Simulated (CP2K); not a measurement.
# BLYP-D3(BJ)/DZVP-MOLOPT-SR-GTH (core potential) run of Si2H3OF (SMILES F[Si]O[SiH3])

What is the vertical singlet–triplet gap of Si2H3OF at BLYP-D3(BJ)/DZVP-MOLOPT-SR-GTH (core potential)? 

The results are computed with CP2K 2026.2.

1 further run of the same task is left out (set aside as unsound or not needed). Runs told in other sessions of the task aren't counted.

## 1. The molecule

The species is Si2H3OF (7 atoms), meant as a singlet with charge 0. SMILES: `F[Si]O[SiH3]`. The coordinates come from a PBE0-D4/def2-TZVP relaxation. This is one conformer, not always the lowest.

Bond lengths: F1–Si2 1.617 Å, Si2–O3 1.630 Å, O3–Si4 1.657 Å, Si4–H5 1.482 Å, Si4–H6 1.483 Å, Si4–H7 1.483 Å. Angles: F1–Si2–O3 101.9°, Si2–O3–Si4 146.4°, O3–Si4–H5 107.7°, O3–Si4–H6 109.7°, O3–Si4–H7 109.7°, H5–Si4–H6 109.9°, H5–Si4–H7 109.9°, H6–Si4–H7 109.9°.

## 2. A single-point energy at BLYP-D3(BJ)/DZVP-MOLOPT-SR-GTH (core potential)

The input, molecule.xyz:

```xyz
7

F      0.639300    -1.829500     1.608700
Si    -0.428700    -2.165500     0.441500
O     -0.538300    -0.736500    -0.334600
Si    -0.025600     0.837100    -0.406700
H     -0.705100     1.480700    -1.555500
H     -0.385700     1.537800     0.850000
H      1.444000     0.875800    -0.603300
```

The input, molecule.inp:

```
&GLOBAL
 PROJECT_NAME molecule
 RUN_TYPE ENERGY
 PRINT_LEVEL MEDIUM
&END
&FORCE_EVAL
 METHOD QUICKSTEP
 &DFT
  BASIS_SET_FILE_NAME BASIS_MOLOPT
  POTENTIAL_FILE_NAME GTH_POTENTIALS
  &QS
   METHOD GPW
   EPS_DEFAULT 1.0E-10
  &END
  # plane-wave cutoff in Ry
  &MGRID
   CUTOFF 400
   REL_CUTOFF 50
   NGRIDS 4
  &END
  # no periodic images
  &POISSON
   PERIODIC NONE
   POISSON_SOLVER MULTIPOLE
  &END
  # self-consistent field
  &SCF
   SCF_GUESS ATOMIC
   EPS_SCF 1.0E-06
   MAX_SCF 80
   ADDED_MOS 3
   &DIAGONALIZATION
    ALGORITHM STANDARD
   &END
   &MIXING
    METHOD BROYDEN_MIXING
    ALPHA 0.3
    NBUFFER 8
   &END
  &END
  &XC
   &XC_FUNCTIONAL BLYP
   &END
   &VDW_POTENTIAL
    POTENTIAL_TYPE PAIR_POTENTIAL
    &PAIR_POTENTIAL
     TYPE DFTD3(BJ)
     PARAMETER_FILE_NAME dftd3.dat
     REFERENCE_FUNCTIONAL BLYP
     R_CUTOFF 15
    &END
   &END
  &END
  # extra output
  &PRINT
   &MOMENTS
    PERIODIC F
    REFERENCE COM
    MAX_MOMENT 1
   &END
   &MO ON
    ENERGIES T
    OCCUPATION_NUMBERS T
    NDIGITS 6
    &EACH
     QS_SCF 0
    &END
    ADD_LAST NUMERIC
   &END
   &HIRSHFELD OFF
   &END
  &END
 &END
 # structure
 &SUBSYS
  &CELL
   ABC 9.1 10.7 10.2
   PERIODIC NONE
  &END
  &TOPOLOGY
   COORD_FILE_NAME molecule.xyz
   COORD_FILE_FORMAT XYZ
   &CENTER_COORDINATES
   &END
  &END
  &KIND F
   BASIS_SET DZVP-MOLOPT-SR-GTH-q7
   POTENTIAL GTH-BLYP-q7
  &END
  &KIND Si
   BASIS_SET DZVP-MOLOPT-SR-GTH-q4
   POTENTIAL GTH-BLYP-q4
  &END
  &KIND O
   BASIS_SET DZVP-MOLOPT-SR-GTH-q6
   POTENTIAL GTH-BLYP-q6
  &END
  &KIND H
   BASIS_SET DZVP-MOLOPT-SR-GTH-q1
   POTENTIAL GTH-BLYP-q1
  &END
 &END
&END
```

On the command line:

```sh
$ OMP_NUM_THREADS=1 cp2k.psmp -i molecule.inp -o molecule.out
```

The log of the run:

```text
CP2K| version string:                                       CP2K version 2026.2
[...]
 GLOBAL| Method name                                                        CP2K
[...]
 GLOBAL| Run type                                                         ENERGY
[...]
 DFT| Spin restricted Kohn-Sham (RKS) calculation                            RKS
 DFT| Multiplicity                                                             1
[...]
 DFT| Charge                                                                   0
[...]
 FUNCTIONAL| BECKE88:
 FUNCTIONAL| LYP:
[...]
 QS| Method:                                                                 GPW
[...]
 QS| Density cutoff [a.u.]:                                                200.0
[...]
 QS| Relative density cutoff [a.u.]:                                        25.0
[...]
                             - Atoms:                                          7
[...]
                             - Spherical basis functions:                     67
[...]
 Number of electrons:                                                         24
[...]
     1 NoMix/Diag. 0.30E+00    1.2     1.20277585       -49.3951984675 -4.94E+01
[...]
    37 Broy./Diag. 0.30E+00    1.5     0.00000021       -49.9221972702 -7.25E-06
  *** SCF run converged in    37 steps ***
[...]
  Overlap energy of the core charge distribution:               0.00000004342727
  Self energy of the core charge distribution:               -131.10715989339386
  Core Hamiltonian energy:                                     36.27601504560763
  Hartree energy:                                              56.55648065288888
  Exchange-correlation energy:                                -11.63605298949808
  Dispersion energy:                                           -0.01148012919378
  Total energy:                                               -49.92219727016194
[...]
                     Mulliken Population Analysis
 #  Atom  Element  Kind  Atomic population                           Net charge
       1     F        1          7.333551                             -0.333551
       2     Si       2          3.426506                              0.573494
       3     O        3          6.493514                             -0.493514
       4     Si       2          3.854577                              0.145423
       5     H        4          0.963366                              0.036634
       6     H        4          0.964114                              0.035886
       7     H        4          0.964371                              0.035629
 # Total charge                             24.000000                  0.000000
[...]
  Dipole moment [Debye]
    X= -0.3276568E+00 Y=  0.5265975E+00 Z= -0.6280338E+00  Total=      0.8826609
 ENERGY| Total FORCE_EVAL ( QS ) energy [hartree]            -49.922197270161938
[...]
```

Wall time 56 s (1 thread of AMD EPYC 7R32 (Zen 2), shared host); peak memory 1.5 GiB.

## 3. The triplet, same level

The input, qs.inp:

```
&FORCE_EVAL
  METHOD Quickstep
  &DFT
    BASIS_SET_FILE_NAME BASIS_MOLOPT
    POTENTIAL_FILE_NAME GTH_POTENTIALS
    CHARGE 0
    MULTIPLICITY 3
    UKS T
    &QS
      METHOD GPW
      EPS_DEFAULT 1.0E-10
    &END
    # plane-wave cutoff in Ry
    &MGRID
      CUTOFF 400
      REL_CUTOFF 50
      NGRIDS 4
    &END
    &POISSON
      PERIODIC NONE
      POISSON_SOLVER MULTIPOLE
    &END
    &SCF
      SCF_GUESS ATOMIC
      EPS_SCF 1.0E-06
      MAX_SCF 30
      &OT ON
        MINIMIZER DIIS
        PRECONDITIONER FULL_ALL
      &END
      &OUTER_SCF
        EPS_SCF 1.0E-06
        MAX_SCF 10
      &END
    &END
    &XC
      &XC_FUNCTIONAL BLYP
      &END
      &VDW_POTENTIAL
        POTENTIAL_TYPE PAIR_POTENTIAL
        &PAIR_POTENTIAL
          TYPE DFTD3(BJ)
          PARAMETER_FILE_NAME dftd3.dat
          REFERENCE_FUNCTIONAL BLYP
          R_CUTOFF 15
        &END
      &END
    &END
    &PRINT
      &MOMENTS
        PERIODIC F
        REFERENCE COM
        MAX_MOMENT 1
      &END
      &MO_CUBES
        NLUMO 1
        NHOMO -1
        WRITE_CUBE F
      &END
      &HIRSHFELD OFF
      &END
    &END
  &END
  # structure
  &SUBSYS
    # vacuum box
    &CELL
      ABC [angstrom] 9.1 10.7 10.2
      PERIODIC NONE
    &END
    &COORD
      F      4.819850     3.834350     6.682100
      Si     3.751850     3.498350     5.514900
      O      3.642250     4.927350     4.738800
      Si     4.154950     6.500950     4.666700
      H      3.475450     7.144550     3.517900
      H      3.794850     7.201650     5.923400
      H      5.624550     6.539650     4.470100
    &END
    &KIND F
      BASIS_SET DZVP-MOLOPT-SR-GTH-q7
      POTENTIAL GTH-BLYP-q7
    &END
    &KIND Si
      BASIS_SET DZVP-MOLOPT-SR-GTH-q4
      POTENTIAL GTH-BLYP-q4
    &END
    &KIND O
      BASIS_SET DZVP-MOLOPT-SR-GTH-q6
      POTENTIAL GTH-BLYP-q6
    &END
    &KIND H
      BASIS_SET DZVP-MOLOPT-SR-GTH-q1
      POTENTIAL GTH-BLYP-q1
    &END
  &END
&END

&GLOBAL
  PROJECT_NAME qs
  RUN_TYPE ENERGY
  PRINT_LEVEL MEDIUM
&END
```

On the command line:

```sh
$ OMP_NUM_THREADS=1 cp2k.psmp -i qs.inp > qs.out 2>&1
```

The log of the run, cut to the lines that bear on the results:

```text
CP2K| version string:                                       CP2K version 2026.2
[...]
 GLOBAL| Method name                                                        CP2K
[...]
 GLOBAL| Run type                                                         ENERGY
[...]
 DFT| Spin unrestricted (spin-polarized) Kohn-Sham calculation               UKS
 DFT| Multiplicity                                                             3
[...]
 DFT| Charge                                                                   0
[...]
 FUNCTIONAL| BECKE88:
 FUNCTIONAL| LYP:
[...]
 QS| Method:                                                                 GPW
[...]
 QS| Density cutoff [a.u.]:                                                200.0
[...]
 QS| Relative density cutoff [a.u.]:                                        25.0
[...]
                             - Atoms:                                          7
[...]
                             - Spherical basis functions:                     67
[...]
 Number of electrons:                                                         13
[...]
     1 OT DIIS     0.15E+00    2.3     0.10331975       -47.6836268630 -4.77E+01
[...]
     3 OT DIIS     0.15E+00    2.4     0.00000061       -49.8098284075 -1.25E-08
  *** SCF run converged in     3 steps ***
[...]
  Overlap energy of the core charge distribution:               0.00000004342727
  Self energy of the core charge distribution:               -131.10715989339386
  Core Hamiltonian energy:                                     36.27208664342491
  Hartree energy:                                              56.68567034750916
  Exchange-correlation energy:                                -11.64894541926515
  Dispersion energy:                                           -0.01148012919378
  Total energy:                                               -49.80982840749145
[...]
                     Mulliken Population Analysis
 #  Atom  Element  Kind  Atomic population (alpha,beta) Net charge  Spin moment
       1     F        1         3.697200     3.606406    -0.303605     0.090794
       2     Si       2         2.649759     0.858336     0.491905     1.791423
       3     O        3         3.277594     3.202904    -0.480498     0.074690
[...]
  Dipole moment [Debye]
    X= -0.5833518E+00 Y= -0.6515242E-01 Z= -0.6855733E+00  Total=      0.9025269
[...]
 HOMO - LUMO gap [eV] :    2.613946
 ENERGY| Total FORCE_EVAL ( QS ) energy [hartree]            -49.809828407491452
[...]
```

It took 83 s on 1 thread of AMD EPYC 7R32 (Zen 2), shared host; peak memory 1.1 GiB.

## 4. Results

At BLYP-D3(BJ)/DZVP-MOLOPT-SR-GTH (core potential):

| quantity | value |
| --- | --- |
| singlet: total energy | -49.92220 Eh |
| singlet: dipole moment | 0.88 D |
| singlet: HOMO energy | -6.23 eV |
| singlet: LUMO energy | -2.22 eV |
| singlet: HOMO–LUMO gap | 4.01 eV |
| singlet: dispersion energy | -30.14 kJ/mol |
| triplet: total energy | -49.80983 Eh |
| triplet: dipole moment | 0.90 D |
| triplet: HOMO energy (highest over α and β) | -3.35 eV |
| triplet: dispersion energy | -30.14 kJ/mol |
| triplet: ⟨S²⟩ | 2.002 |
| vertical energy of the triplet above the singlet | 3.058 eV |

What this shows: At this shape the triplet lies 3.06 eV (71 kcal/mol) above the singlet.
